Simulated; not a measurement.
# NiPtC4N4: a trial structure relaxed

Aim: relax a trial structure of NiPtC4N4 and see where it ends.

Program: an electronic-structure code. Level of theory: DFT PBE, scalar-relativistic, plane waves, PAW. These are calculated values, not measurements.

## 1. The system as given

The structure is cubic, space group P-43m (No. 215). The conventional cell has a = 5.883 Å, b = 5.883 Å, c = 5.883 Å, α = 90.00°, β = 90.00°, γ = 90.00°. Around Ni (site symmetry -43m) lie 4 N at 2.01 Å. Pt (site symmetry -43m) is surrounded by 4 C at 1.92 Å. C (site symmetry 3m) is surrounded by 1 N at 1.17 Å and 1 Pt at 1.92 Å. N (site symmetry 3m) has 1 C at 1.17 Å and 1 Ni at 2.01 Å in its first shell of neighbours.

Coordinates:

```cif
data_structure
_symmetry_space_group_name_H-M 'P 1'
_symmetry_Int_Tables_number 1
_cell_length_a 5.8826
_cell_length_b 5.8826
_cell_length_c 5.8826
_cell_angle_alpha 90.000
_cell_angle_beta 90.000
_cell_angle_gamma 90.000
_cell_volume 203.57
loop_
_atom_site_label
_atom_site_type_symbol
_atom_site_fract_x
_atom_site_fract_y
_atom_site_fract_z
_atom_site_occupancy
Ni1 Ni 0.50000 0.50000 0.50000 1
Pt1 Pt 0.00000 0.00000 0.00000 1
C1 C 0.18814 0.18814 0.18814 1
C2 C 0.18814 0.81186 0.81186 1
C3 C 0.81186 0.18814 0.81186 1
C4 C 0.81186 0.81186 0.18814 1
N1 N 0.30297 0.30297 0.30297 1
N2 N 0.30297 0.69703 0.69703 1
N3 N 0.69703 0.30297 0.69703 1
N4 N 0.69703 0.69703 0.30297 1
```

A structure generator made this guess: two interpenetrating cyanide-bridged diamond nets (P-43m, No. 215). Lengths come from tabulated atomic sizes and are only a guess.

## 2. The guess as it stands, on a coarse mesh

Contents of input.yaml:

```yaml
crystal:
  lattice:
    - [5.88262189, 0.0, 0.0]
    - [0.0, 5.88262189, 0.0]
    - [0.0, 0.0, 5.88262189]
  atoms:
    - { symbol: Ni, position: [0.5, 0.5, 0.5], spin: 2.0 }
    - { symbol: Pt, position: [0.0, 0.0, 0.0] }
    - { symbol: C, position: [0.18814408, 0.18814408, 0.18814408] }
    - { symbol: C, position: [0.18814408, 0.81185592, 0.81185592] }
    - { symbol: C, position: [0.81185592, 0.18814408, 0.81185592] }
    - { symbol: C, position: [0.81185592, 0.81185592, 0.18814408] }
    - { symbol: "N", position: [0.3029738, 0.3029738, 0.3029738] }
    - { symbol: "N", position: [0.3029738, 0.6970262, 0.6970262] }
    - { symbol: "N", position: [0.6970262, 0.3029738, 0.6970262] }
    - { symbol: "N", position: [0.6970262, 0.6970262, 0.3029738] }
basis:
  ecutwfc: 420
kpoints:
  mp_grid: { grid: [4, 4, 4] }
hamiltonian:
  xc: pbe
scf:
  occupations: { method: gaussian, width: 0.1 }
  lower_state_search: "off"
output:
  forces: true
  stress: true
  eigenvalues: true
  populations: true
magnetization:
  spin_polarized: true
```

Started as:

```bash
$ dft run input.yaml --threads 1 --pin off --max-ram 2560MiB --backend cpu --events-out ev --progress --plain --runs-dir out
```

Log, cut to the lines that bear on the results:

```text
[...]
SCF converged after 31 iterations
Magnetization: 3.7655 μB (37.8827 up, 34.1173 down)
Absolute magnetization: 3.7747 μB (∫|ρ↑−ρ↓|, with the PAW one-centre terms)
Spin contamination: 0.0246 ħ² per cell (⟨S²⟩ above its minimum at these occupations)
[...]
Free energy (F): -20895.520782 eV
[...]
E sigma→0 (E₀):  -20895.502832 eV
Entropy (-TS):   -0.035901 eV (-3.590 meV/atom)
Fermi energy:    1.232626 eV
[...]
--- Forces (eV/Å), atoms counted from 1 ---
  atom   1  Ni    -0.00000000     0.00000000     0.00000000
  atom   2  Pt     0.00000000    -0.00000000     0.00000000
  atom   3  C      0.41739423     0.41739423     0.41739423
[...]
  atom   8  N      1.05950761    -1.05950761    -1.05950761
[...]
--- Stress (GPa, compression-positive) ---
        1.753149      -0.000000      -0.000000
        0.000000       1.753149       0.000000
       -0.000000       0.000000       1.753149
  P = ⅓ Tr σ = 1.7531 GPa (17.531 kbar)
--- Band table (eV; the first three rows and the last of 20) ---
[...]
--- Löwdin populations: 10 sites ---
  site symbol       q [e]    m [muB]
     0     Ni     16.8524     1.5139
     1     Pt     16.7998     0.7145
     2      C      4.1164     0.1479
     3      C      4.1164     0.1479
     4      C      4.1164     0.1479
     5      C      4.1164     0.1479
     6      N      5.2882     0.2022
     7      N      5.2882     0.2022
     8      N      5.2882     0.2022
     9      N      5.2882     0.2022
  spilling = 0.010130 (of n_electrons = 72.000000)
```

Wall time 34 s (1 thread of Intel Xeon Platinum 8375C at 2.90GHz (Ice Lake), shared host); peak memory 0.51 GiB.

Site by site:

| atom | moment in the atom's sphere (μB) | Löwdin electrons |
| --- | --- | --- |
| Ni1 | 1.50 | 16.85 |
| Pt2 | 0.49 | 16.80 |
| C3 | 0.03 | 4.12 |
| C4 | 0.03 | 4.12 |
| C5 | 0.03 | 4.12 |
| C6 | 0.03 | 4.12 |
| N7 | 0.08 | 5.29 |
| N8 | 0.08 | 5.29 |
| N9 | 0.08 | 5.29 |
| N10 | 0.08 | 5.29 |

The Löwdin counts miss 0.73 of the 72 electrons, which the atomic orbitals do not span, so they are no charges.

Read-out: pressure 1.8 GPa, largest force 1.84 eV/Å, gap on this mesh none (metal). A guess like this is first relaxed loosely on the coarse mesh.

(Continued in part 2 of 4.)
